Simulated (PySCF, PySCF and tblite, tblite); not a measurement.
# C₅H₅NO₂: telling isomers apart by computed NMR

Aim: see whether computed shieldings tell isomers of C₅H₅NO₂ apart.

Computed with tblite 0.8.0 (tight binding) and PySCF 2.14.0 (DFT, with response routines of our own); each step states its level. Atoms count from 0 throughout.

### Step 1. The starting structure

13 atoms, charge 0, multiplicity 1; geometry from: MMFF94s geometry. This is the first candidate.

Bonds of the start (Å): C0–H10 1.09, C0–H8 1.09, C0–H9 1.09, C0–O1 1.44, C2–C4 1.49, C2–O3 1.21, C4–C5 1.35, C4–H11 1.08, C5–C6 1.42, C5–H12 1.09, C6–N7 1.15, O1–C2 1.36.

### Step 2. GFN2-xTB relaxation, isomer A, conformer 1

What the job is given:

```
{"job": {"xc": "GFN2-xTB", "basis": "xTB", "kind": "relax"}, "charge": 0, "multiplicity": 1}
C      2.065600     0.632800    -0.137100
O      0.678300     0.257200    -0.069600
C      0.289000    -0.139400     1.169500
O      0.971300    -0.174800     2.163800
C     -1.147600    -0.524100     1.205100
C     -2.055500    -0.536600     0.205000
C     -1.821300    -0.162000    -1.148000
N     -1.677200     0.131700    -2.253600
H      2.709600    -0.210100     0.127100
H      2.266000     0.927700    -1.163500
H      2.249400     1.491000     0.514000
H     -1.465200    -0.837000     2.192400
H     -3.066900    -0.855900     0.445900
```

Launch:

```console
$ OMP_NUM_THREADS=1 python ens_run.py task.json out
```

The driver reads the study from task.json and runs its stages one after another.

Log:

```text
step      E/eV     max force
  0    -659.52092    1.356
  1    -659.55190    1.780
  2    -659.55398    1.668
  3    -659.57404    0.371
  4    -659.57776    0.288
  5    -659.58119    0.188
  6    -659.58679    0.206
  7    -659.58805    0.103
  8    -659.58903    0.078
  9    -659.58983    0.062
 10    -659.59054    0.078
 11    -659.59129    0.075
 12    -659.59197    0.071
 13    -659.59276    0.091
 14    -659.59373    0.098
 15    -659.59486    0.094
 16    -659.59587    0.086
 17    -659.59666    0.073
 18    -659.59735    0.081
 19    -659.59811    0.085
 20    -659.59898    0.092
 21    -659.59987    0.082
 22    -659.60067    0.078
 23    -659.60134    0.066
 24    -659.60188    0.060
 25    -659.60227    0.046
 26    -659.60256    0.038
 27    -659.60256    0.038
 28    -659.60268    0.030
 29    -659.60277    0.211
 30    -659.60298    0.086
 31    -659.60305    0.036
 32    -659.60312    0.026
 33    -659.60321    0.052
 34    -659.60325    0.022
 35    -659.60327    0.014
 36    -659.60329    0.022
 37    -659.60331    0.021
 38    -659.60333    0.011
 39    -659.60334    0.011
 40    -659.60336    0.016
 41    -659.60337    0.013
 42    -659.60338    0.009
 43    -659.60338    0.008
 44    -659.60339    0.008
 45    -659.60339    0.007
 46    -659.60340    0.007
 47    -659.60340    0.008
 48    -659.60341    0.009
 49    -659.60342    0.009
 50    -659.60342    0.007
 51    -659.60343    0.008
 52    -659.60343    0.009
 53    -659.60344    0.007
 54    -659.60344    0.008
 55    -659.60345    0.006
 56    -659.60345    0.004
 57    -659.60345    0.003
```

The energy fell by 0.083 eV, and the atoms moved 0.09 Å (root mean square).

**GFN2-xTB relaxation, isomer A, conformer 2**

What the job is given:

```
{"job": {"xc": "GFN2-xTB", "basis": "xTB", "kind": "relax"}, "charge": 0, "multiplicity": 1}
C      2.532500    -0.160100    -0.256600
O      1.343400     0.640600    -0.090900
C      0.208000    -0.087700    -0.086000
O      0.099200    -1.281300    -0.235200
C     -0.922600     0.859600     0.107100
C     -2.220600     0.515500     0.143500
C     -2.730700    -0.799700     0.019700
N     -3.218600    -1.843400    -0.063800
H      3.394300     0.507700    -0.233300
H      2.619500    -0.880700     0.565000
H      2.499700    -0.667900    -1.226200
H     -0.646100     1.901500     0.207100
H     -2.962600     1.296200     0.299500
```

Log:

```text
step      E/eV     max force
  0    -659.52498    1.321
  1    -659.53548    2.992
  2    -659.56563    0.560
  3    -659.57236    0.281
  4    -659.57548    0.180
  5    -659.57913    0.240
  6    -659.58314    0.249
  7    -659.58440    0.151
  8    -659.58498    0.068
  9    -659.58545    0.073
 10    -659.58589    0.094
 11    -659.58648    0.074
 12    -659.58704    0.067
 13    -659.58757    0.053
 14    -659.58798    0.062
 15    -659.58836    0.055
 16    -659.58870    0.049
 17    -659.58902    0.048
 18    -659.58932    0.060
 19    -659.58968    0.064
 20    -659.59013    0.068
 21    -659.59066    0.073
 22    -659.59113    0.057
 23    -659.59145    0.041
 24    -659.59170    0.045
 25    -659.59193    0.046
 26    -659.59213    0.042
 27    -659.59232    0.032
 28    -659.59232    0.032
 29    -659.59240    0.030
 30    -659.59249    0.159
 31    -659.59259    0.077
 32    -659.59266    0.030
 33    -659.59271    0.020
 34    -659.59282    0.052
 35    -659.59286    0.040
 36    -659.59290    0.024
 37    -659.59295    0.026
 38    -659.59298    0.025
 39    -659.59300    0.015
 40    -659.59302    0.013
 41    -659.59304    0.020
 42    -659.59306    0.021
 43    -659.59308    0.012
 44    -659.59309    0.012
 45    -659.59311    0.014
 46    -659.59312    0.012
 47    -659.59313    0.007
 48    -659.59313    0.008
 49    -659.59314    0.011
 50    -659.59315    0.013
 51    -659.59316    0.011
 52    -659.59318    0.009
 53    -659.59319    0.015
 54    -659.59320    0.013
 55    -659.59321    0.009
 56    -659.59322    0.009
 57    -659.59323    0.006
 58    -659.59323    0.005
 59    -659.59323    0.003
```

Relaxing gained 0.068 eV and moved the atoms by 0.07 Å on average (rms).

### Step 3. Shieldings, isomer A, conformer 1: WP04/pcSseg-1 in tetrahydrofuran

What the job is given:

```
{"job": {"xc": "WP04", "basis": "pcSseg-1", "solvent": "tetrahydrofuran", "kind": "nmr", "pop": true}, "charge": 0, "multiplicity": 1}
C      2.001846     0.628050    -0.173566
O      0.645553     0.233972    -0.028441
C      0.263883    -0.145617     1.191693
O      0.993373    -0.170120     2.152111
C     -1.163833    -0.538962     1.250554
C     -2.012302    -0.526925     0.218801
C     -1.690931    -0.138261    -1.097850
N     -1.516711     0.159902    -2.191137
H      2.666301    -0.196908     0.091781
H      2.123170     0.899651    -1.218571
H      2.220702     1.478480     0.475541
H     -1.490921    -0.851689     2.231692
H     -3.044518    -0.831086     0.348382
```

Log:

```text
coarse grid: 11768 points
cycle   1  E = -407.0023147090  dE =  1.324e+00  |g| = 1.308e+00  |ddm| = 3.490e+00
cycle   2  E = -406.0611999383  dE =  9.411e-01  |g| = 2.488e+00  |ddm| = 2.833e+00
cycle   3  E = -407.2477575862  dE = -1.187e+00  |g| = 5.186e-01  |ddm| = 2.290e+00
cycle   4  E = -407.2977158534  dE = -4.996e-02  |g| = 1.988e-01  |ddm| = 4.281e-01
cycle   5  E = -407.3041242090  dE = -6.408e-03  |g| = 5.995e-02  |ddm| = 1.369e-01
cycle   6  E = -407.3047126051  dE = -5.884e-04  |g| = 3.038e-02  |ddm| = 5.249e-02
cycle   7  E = -407.3048947487  dE = -1.821e-04  |g| = 6.455e-03  |ddm| = 2.053e-02
cycle   8  E = -407.3049021266  dE = -7.378e-06  |g| = 2.059e-03  |ddm| = 4.966e-03
final grid: 116312 points
cycle   9  E = -407.4039364153  dE = -4.094e-05  |g| = 1.192e-02  |ddm| = 3.344e-02
cycle  10  E = -407.4038826640  dE =  5.375e-05  |g| = 2.030e-02  |ddm| = 1.957e-02
cycle  11  E = -407.4039629261  dE = -8.026e-05  |g| = 3.818e-03  |ddm| = 1.384e-02
cycle  12  E = -407.4039657439  dE = -2.818e-06  |g| = 8.672e-04  |ddm| = 2.592e-03
cycle  13  E = -407.4039658833  dE = -1.394e-07  |g| = 2.426e-04  |ddm| = 6.283e-04
cycle  14  E = -407.4039658935  dE = -1.018e-08  |g| = 1.251e-04  |ddm| = 2.272e-04
cycle  15  E = -407.4039658966  dE = -3.179e-09  |g| = 3.909e-05  |ddm| = 9.804e-05
cycle  16  E = -407.4039658969  dE = -2.860e-10  |g| = 9.913e-06  |ddm| = 2.858e-05
converged SCF energy = -407.4039658969

GIAO shielding tensors (ppm)
atom      isotropic    diamagn.    paramagn.     s11        s22        s33       span
  0 C      118.200     245.209    -127.009     87.429    102.613    164.559     77.130
  1 O      124.741     410.288    -285.547    -72.063    218.045    228.241    300.304
  2 C        1.800     253.063    -251.263    -93.523     37.895     61.027    154.550
  3 O     -107.628     406.114    -513.742   -373.883   -241.768    292.768    666.650
  4 C       25.587     252.619    -227.032    -89.898     37.603    129.056    218.954
  5 C       57.373     254.486    -197.113    -51.009     70.162    152.966    203.976
  6 C       54.965     262.620    -207.654    -65.132    -59.933    289.961    355.094
  7 N      -58.426     343.138    -401.564   -193.634   -182.340    200.696    394.329
  8 H       27.863      29.779      -1.916     24.618     25.616     33.354      8.736
  9 H       27.850      30.624      -2.774     24.122     26.813     32.616      8.494
 10 H       27.861      29.611      -1.749     24.620     25.617     33.348      8.728
 11 H       25.216      28.911      -3.695     23.450     23.460     28.737      5.287
 12 H       25.722      25.619       0.103     22.780     26.489     27.897      5.117
```

Run time: 21 s. Hardware: 1 thread of Arm Neoverse V2, shared host.

This run: HOMO -9.73 eV, LUMO -4.74 eV; dipole 2.15 D.

The fields below are evaluated on a grid from the run's orbitals.

Frontier orbitals at WP04/pcSseg-1, with the share of their density that lies nearest to each atom:

| orbital | energy (eV) | lies on |
| --- | --- | --- |
| HOMO | -9.73 | O3 75 %; O1 11 % |
| LUMO | -4.74 | C4, C5 about 22 % each; N7 14 %; C2 12 % |

ELF in a plane through or near 11 of the atoms.

Values, 10 rows by 14 columns:
```
0.00 0.00 0.00 0.00 0.00 0.00 0.00 0.00 0.00 0.00 0.00 0.00 0.00 0.00
0.00 0.00 0.00 0.00 0.00 0.00 0.00 0.00 0.00 0.00 0.00 0.00 0.00 0.00
0.00 0.00 0.00 0.00 0.02 0.41 0.77 0.41 0.06 0.84 0.04 0.00 0.00 0.00
0.00 0.00 0.00 0.00 0.13 0.90 0.42 0.25 0.82 1.00 0.48 0.00 0.00 0.00
0.00 0.00 0.00 0.09 0.28 0.04 0.40 0.46 0.35 0.65 0.29 0.78 0.02 0.00
0.00 0.00 0.00 0.23 0.24 0.71 0.56 0.29 0.25 0.59 0.99 1.00 0.34 0.00
0.00 0.00 0.01 0.95 1.00 0.42 0.39 0.06 0.46 0.16 0.12 0.01 0.00 0.00
0.00 0.00 0.00 0.53 0.96 0.17 0.00 0.62 0.26 0.78 0.30 0.01 0.00 0.00
0.00 0.00 0.00 0.00 0.00 0.00 0.01 0.64 0.93 0.76 0.12 0.00 0.00 0.00
0.00 0.00 0.00 0.00 0.00 0.00 0.00 0.00 0.06 0.02 0.00 0.00 0.00 0.00
```
The map spans 11.5 Å across and 10.3 Å up, centred on the molecule. Atoms in the plane (x, y in Å): C0 (-2.1, -0.3), O1 (-0.7, -0.2), C2 (-0.2, 1.0), O3 (-0.8, 2.0), C4 (1.3, 1.0), C5 (2.1, -0.1), C6 (1.6, -1.5), N7 (1.3, -2.6), H9 (-2.4, -1.4), H11 (1.8, 1.9), H12 (3.2, -0.1).

On the surface of density 0.002 e/bohr³ the electrostatic potential runs from -1.95 V near N7 to 1.93 V near H12.

### Step 4. Single-point energy, isomer A, conformer 1: PBE0/def2-SVP in tetrahydrofuran

The job, as its differences from that of step 3:

```diff
@@ -1,2 +1,2 @@
-{"job": {"xc": "WP04", "basis": "pcSseg-1", "solvent": "tetrahydrofuran", "kind": "nmr", "pop": true}, "charge": 0, "multiplicity": 1}
+{"job": {"xc": "PBE0", "basis": "def2-SVP", "solvent": "tetrahydrofuran", "kind": "sp"}, "charge": 0, "multiplicity": 1}
 C      2.001846     0.628050    -0.173566
```

Log:

```text
coarse grid: 11768 points
cycle   1  E = -397.7413061083  dE =  1.327e+00  |g| = 8.896e-01  |ddm| = 4.139e+00
cycle   2  E = -397.3504203811  dE =  3.909e-01  |g| = 1.656e+00  |ddm| = 2.305e+00
cycle   3  E = -397.8875610905  dE = -5.371e-01  |g| = 2.378e-01  |ddm| = 1.646e+00
cycle   4  E = -397.8977439317  dE = -1.018e-02  |g| = 8.399e-02  |ddm| = 2.713e-01
cycle   5  E = -397.8990127146  dE = -1.269e-03  |g| = 1.749e-02  |ddm| = 6.485e-02
cycle   6  E = -397.8990701199  dE = -5.741e-05  |g| = 8.266e-03  |ddm| = 2.000e-02
cycle   7  E = -397.8990842401  dE = -1.412e-05  |g| = 2.397e-03  |ddm| = 7.157e-03
cycle   8  E = -397.8990853304  dE = -1.090e-06  |g| = 7.386e-04  |ddm| = 2.260e-03
final grid: 116312 points
cycle   9  E = -397.9652892024  dE = -1.591e-05  |g| = 1.133e-02  |ddm| = 3.089e-02
cycle  10  E = -397.9652614769  dE =  2.773e-05  |g| = 1.671e-02  |ddm| = 2.276e-02
cycle  11  E = -397.9653145905  dE = -5.311e-05  |g| = 1.881e-03  |ddm| = 1.415e-02
cycle  12  E = -397.9653152631  dE = -6.726e-07  |g| = 4.652e-04  |ddm| = 1.666e-03
cycle  13  E = -397.9653153059  dE = -4.286e-08  |g| = 1.080e-04  |ddm| = 4.696e-04
cycle  14  E = -397.9653153079  dE = -1.942e-09  |g| = 5.698e-05  |ddm| = 1.157e-04
cycle  15  E = -397.9653153085  dE = -6.630e-10  |g| = 1.848e-05  |ddm| = 5.403e-05
converged SCF energy = -397.9653153085
```

Run time: 6.4 s. Hardware: 1 thread of Arm Neoverse V2, shared host.

In short: HOMO -8.49 eV, LUMO -2.44 eV; dipole 2.12 D.

### Step 5. Shieldings, isomer A, conformer 2: WP04/pcSseg-1 in tetrahydrofuran

What the job is given:

```
{"job": {"xc": "WP04", "basis": "pcSseg-1", "solvent": "tetrahydrofuran", "kind": "nmr", "pop": false}, "charge": 0, "multiplicity": 1}
C      2.509394    -0.191939    -0.259594
O      1.355428     0.616923    -0.083223
C      0.181062    -0.029622    -0.082034
O      0.066964    -1.219779    -0.219505
C     -0.932855     0.925345     0.109845
C     -2.208242     0.530519     0.149442
C     -2.632567    -0.808925     0.016680
N     -3.076554    -1.861214    -0.079514
H      3.360785     0.483076    -0.236588
H      2.580513    -0.929494     0.542404
H      2.459952    -0.718531    -1.214869
H     -0.654925     1.962664     0.216308
H     -3.013342     1.241464     0.290656
```

Log:

```text
coarse grid: 11768 points
cycle   1  E = -407.0040308732  dE =  1.319e+00  |g| = 1.308e+00  |ddm| = 3.489e+00
cycle   2  E = -406.0779650055  dE =  9.261e-01  |g| = 2.474e+00  |ddm| = 2.630e+00
cycle   3  E = -407.2561062128  dE = -1.178e+00  |g| = 4.874e-01  |ddm| = 2.094e+00
cycle   4  E = -407.2998151642  dE = -4.371e-02  |g| = 1.947e-01  |ddm| = 3.877e-01
cycle   5  E = -407.3061007881  dE = -6.286e-03  |g| = 5.343e-02  |ddm| = 1.348e-01
cycle   6  E = -407.3065989916  dE = -4.982e-04  |g| = 2.435e-02  |ddm| = 4.538e-02
cycle   7  E = -407.3067080575  dE = -1.091e-04  |g| = 7.725e-03  |ddm| = 1.819e-02
cycle   8  E = -407.3067196362  dE = -1.158e-05  |g| = 1.532e-03  |ddm| = 5.170e-03
cycle   9  E = -407.3067201829  dE = -5.467e-07  |g| = 4.178e-04  |ddm| = 1.524e-03
final grid: 116312 points
cycle  10  E = -407.4053761289  dE = -4.826e-05  |g| = 1.043e-02  |ddm| = 3.655e-02
cycle  11  E = -407.4053448652  dE =  3.126e-05  |g| = 1.681e-02  |ddm| = 1.563e-02
cycle  12  E = -407.4053966522  dE = -5.179e-05  |g| = 2.282e-03  |ddm| = 1.008e-02
cycle  13  E = -407.4053975660  dE = -9.138e-07  |g| = 6.278e-04  |ddm| = 1.535e-03
cycle  14  E = -407.4053976269  dE = -6.092e-08  |g| = 2.438e-04  |ddm| = 4.845e-04
cycle  15  E = -407.4053976380  dE = -1.109e-08  |g| = 6.956e-05  |ddm| = 1.918e-04
cycle  16  E = -407.4053976389  dE = -8.977e-10  |g| = 2.968e-05  |ddm| = 6.424e-05
converged SCF energy = -407.4053976389

GIAO shielding tensors (ppm)
atom      isotropic    diamagn.    paramagn.     s11        s22        s33       span
  0 C      117.204     244.312    -127.107     87.552    100.149    163.913     76.361
  1 O      110.153     404.107    -293.954    -76.701    200.160    207.000    283.701
  2 C        0.857     254.120    -253.263    -94.478     38.866     58.184    152.662
  3 O      -76.860     409.383    -486.242   -306.103   -241.267    316.791    622.894
  4 C       25.584     254.480    -228.896    -89.905     32.202    134.456    224.361
  5 C       56.711     252.200    -195.489    -52.027     68.390    153.770    205.797
  6 C       55.223     260.403    -205.180    -63.551    -60.340    289.561    353.112
  7 N      -59.679     341.962    -401.641   -194.429   -188.837    204.228    398.657
  8 H       27.991      27.609       0.383     24.541     26.550     32.882      8.341
  9 H       27.843      29.681      -1.838     24.611     25.914     33.004      8.393
 10 H       27.838      29.476      -1.638     24.606     25.913     32.993      8.387
 11 H       25.064      31.450      -6.386     22.871     23.251     29.068      6.197
 12 H       25.831      25.847      -0.016     22.810     26.756     27.925      5.115
```

Wall time 14 s (1 thread of Arm Neoverse V2, shared host).

This run: HOMO -9.65 eV, LUMO -4.74 eV; dipole 6.52 D.

### Step 6. Single-point energy, isomer A, conformer 2: PBE0/def2-SVP in tetrahydrofuran

The job, as its differences from that of step 5:

```diff
@@ -1,2 +1,2 @@
-{"job": {"xc": "WP04", "basis": "pcSseg-1", "solvent": "tetrahydrofuran", "kind": "nmr", "pop": false}, "charge": 0, "multiplicity": 1}
+{"job": {"xc": "PBE0", "basis": "def2-SVP", "solvent": "tetrahydrofuran", "kind": "sp"}, "charge": 0, "multiplicity": 1}
 C      2.509394    -0.191939    -0.259594
```

Log:

```text
coarse grid: 11768 points
cycle   1  E = -397.7439386475  dE =  1.320e+00  |g| = 8.861e-01  |ddm| = 4.136e+00
cycle   2  E = -397.3699732491  dE =  3.740e-01  |g| = 1.630e+00  |ddm| = 2.118e+00
cycle   3  E = -397.8909774111  dE = -5.210e-01  |g| = 2.183e-01  |ddm| = 1.486e+00
cycle   4  E = -397.8994249705  dE = -8.448e-03  |g| = 8.234e-02  |ddm| = 2.235e-01
cycle   5  E = -397.9006712486  dE = -1.246e-03  |g| = 1.378e-02  |ddm| = 6.287e-02
cycle   6  E = -397.9007137584  dE = -4.251e-05  |g| = 4.414e-03  |ddm| = 1.569e-02
cycle   7  E = -397.9007173825  dE = -3.624e-06  |g| = 2.036e-03  |ddm| = 4.617e-03
final grid: 116312 points
cycle   8  E = -397.9667361905  dE = -1.174e-05  |g| = 1.251e-02  |ddm| = 3.285e-02
cycle   9  E = -397.9666896953  dE =  4.650e-05  |g| = 2.005e-02  |ddm| = 2.530e-02
cycle  10  E = -397.9667660542  dE = -7.636e-05  |g| = 2.489e-03  |ddm| = 1.620e-02
cycle  11  E = -397.9667673046  dE = -1.250e-06  |g| = 4.561e-04  |ddm| = 2.042e-03
cycle  12  E = -397.9667673452  dE = -4.064e-08  |g| = 1.120e-04  |ddm| = 4.128e-04
cycle  13  E = -397.9667673471  dE = -1.863e-09  |g| = 6.502e-05  |ddm| = 1.241e-04
cycle  14  E = -397.9667673480  dE = -8.660e-10  |g| = 1.952e-05  |ddm| = 5.811e-05
converged SCF energy = -397.9667673480
```

Wall time 5.5 s (1 thread of Arm Neoverse V2, shared host).

Key values: HOMO -8.39 eV, LUMO -2.45 eV; dipole 6.21 D.

### Step 7. Couplings, isomer A, conformer 1: B3LYP/6-31G*+pcJ-1

What the job is given:

```
{"job": {"xc": "B3LYP", "basis": {"default": "6-31G*", "H": "pcJ-1"}, "nuclei": ["H", "F", "P", "Si", "B"], "kind": "j"}, "charge": 0, "multiplicity": 1}
C      2.001846     0.628050    -0.173566
O      0.645553     0.233972    -0.028441
C      0.263883    -0.145617     1.191693
O      0.993373    -0.170120     2.152111
C     -1.163833    -0.538962     1.250554
C     -2.012302    -0.526925     0.218801
C     -1.690931    -0.138261    -1.097850
N     -1.516711     0.159902    -2.191137
H      2.666301    -0.196908     0.091781
H      2.123170     0.899651    -1.218571
H      2.220702     1.478480     0.475541
H     -1.490921    -0.851689     2.231692
H     -3.044518    -0.831086     0.348382
```

Log:

```text
coarse grid: 11768 points
cycle   1  E = -398.5696791606  dE =  1.395e+00  |g| = 9.876e-01  |ddm| = 3.842e+00
cycle   2  E = -397.8752035072  dE =  6.945e-01  |g| = 2.075e+00  |ddm| = 2.656e+00
cycle   3  E = -398.7385258593  dE = -8.633e-01  |g| = 3.743e-01  |ddm| = 2.052e+00
cycle   4  E = -398.7650211465  dE = -2.650e-02  |g| = 1.233e-01  |ddm| = 3.775e-01
cycle   5  E = -398.7676789718  dE = -2.658e-03  |g| = 3.369e-02  |ddm| = 1.068e-01
cycle   6  E = -398.7679005894  dE = -2.216e-04  |g| = 1.511e-02  |ddm| = 3.587e-02
cycle   7  E = -398.7679481496  dE = -4.756e-05  |g| = 4.393e-03  |ddm| = 1.353e-02
cycle   8  E = -398.7679516115  dE = -3.462e-06  |g| = 1.643e-03  |ddm| = 4.480e-03
final grid: 116312 points
cycle   9  E = -398.7024521917  dE = -2.325e-05  |g| = 6.923e-03  |ddm| = 2.400e-02
cycle  10  E = -398.7024267397  dE =  2.545e-05  |g| = 1.252e-02  |ddm| = 1.483e-02
cycle  11  E = -398.7024620752  dE = -3.534e-05  |g| = 3.167e-03  |ddm| = 1.167e-02
cycle  12  E = -398.7024642355  dE = -2.160e-06  |g| = 5.316e-04  |ddm| = 2.694e-03
cycle  13  E = -398.7024642926  dE = -5.712e-08  |g| = 1.535e-04  |ddm| = 5.209e-04
cycle  14  E = -398.7024642976  dE = -4.967e-09  |g| = 6.297e-05  |ddm| = 1.663e-04
cycle  15  E = -398.7024642985  dE = -9.309e-10  |g| = 1.583e-05  |ddm| = 6.762e-05
converged SCF energy = -398.7024642985

Indirect spin-spin couplings (Hz)
  i      j    bonds     total        FC       PSO       DSO        SD
  8 H    9 H    2    -11.155   -10.520     2.021    -2.657         -
  8 H   10 H    2    -13.203   -12.738     1.843    -2.308         -
  8 H   11 H    5     -0.368     0.021     0.804    -1.192         -
  8 H   12 H    6     -0.592    -0.199     0.788    -1.181         -
  9 H   10 H    2    -11.152   -10.517     2.021    -2.656         -
  9 H   11 H    5     -0.246     0.251     1.036    -1.533         -
  9 H   12 H    6     -0.319     0.057     0.745    -1.121         -
 10 H   11 H    5     -0.368     0.020     0.805    -1.194         -
 10 H   12 H    6     -0.592    -0.198     0.788    -1.181         -
 11 H   12 H    3     13.118    13.392     0.152    -0.426         -
```

Run time: 13 s. Hardware: 1 thread of Arm Neoverse V2, shared host.

Key values: HOMO -7.96 eV, LUMO -2.51 eV; dipole 1.60 D.

[end of part 1 of 4]
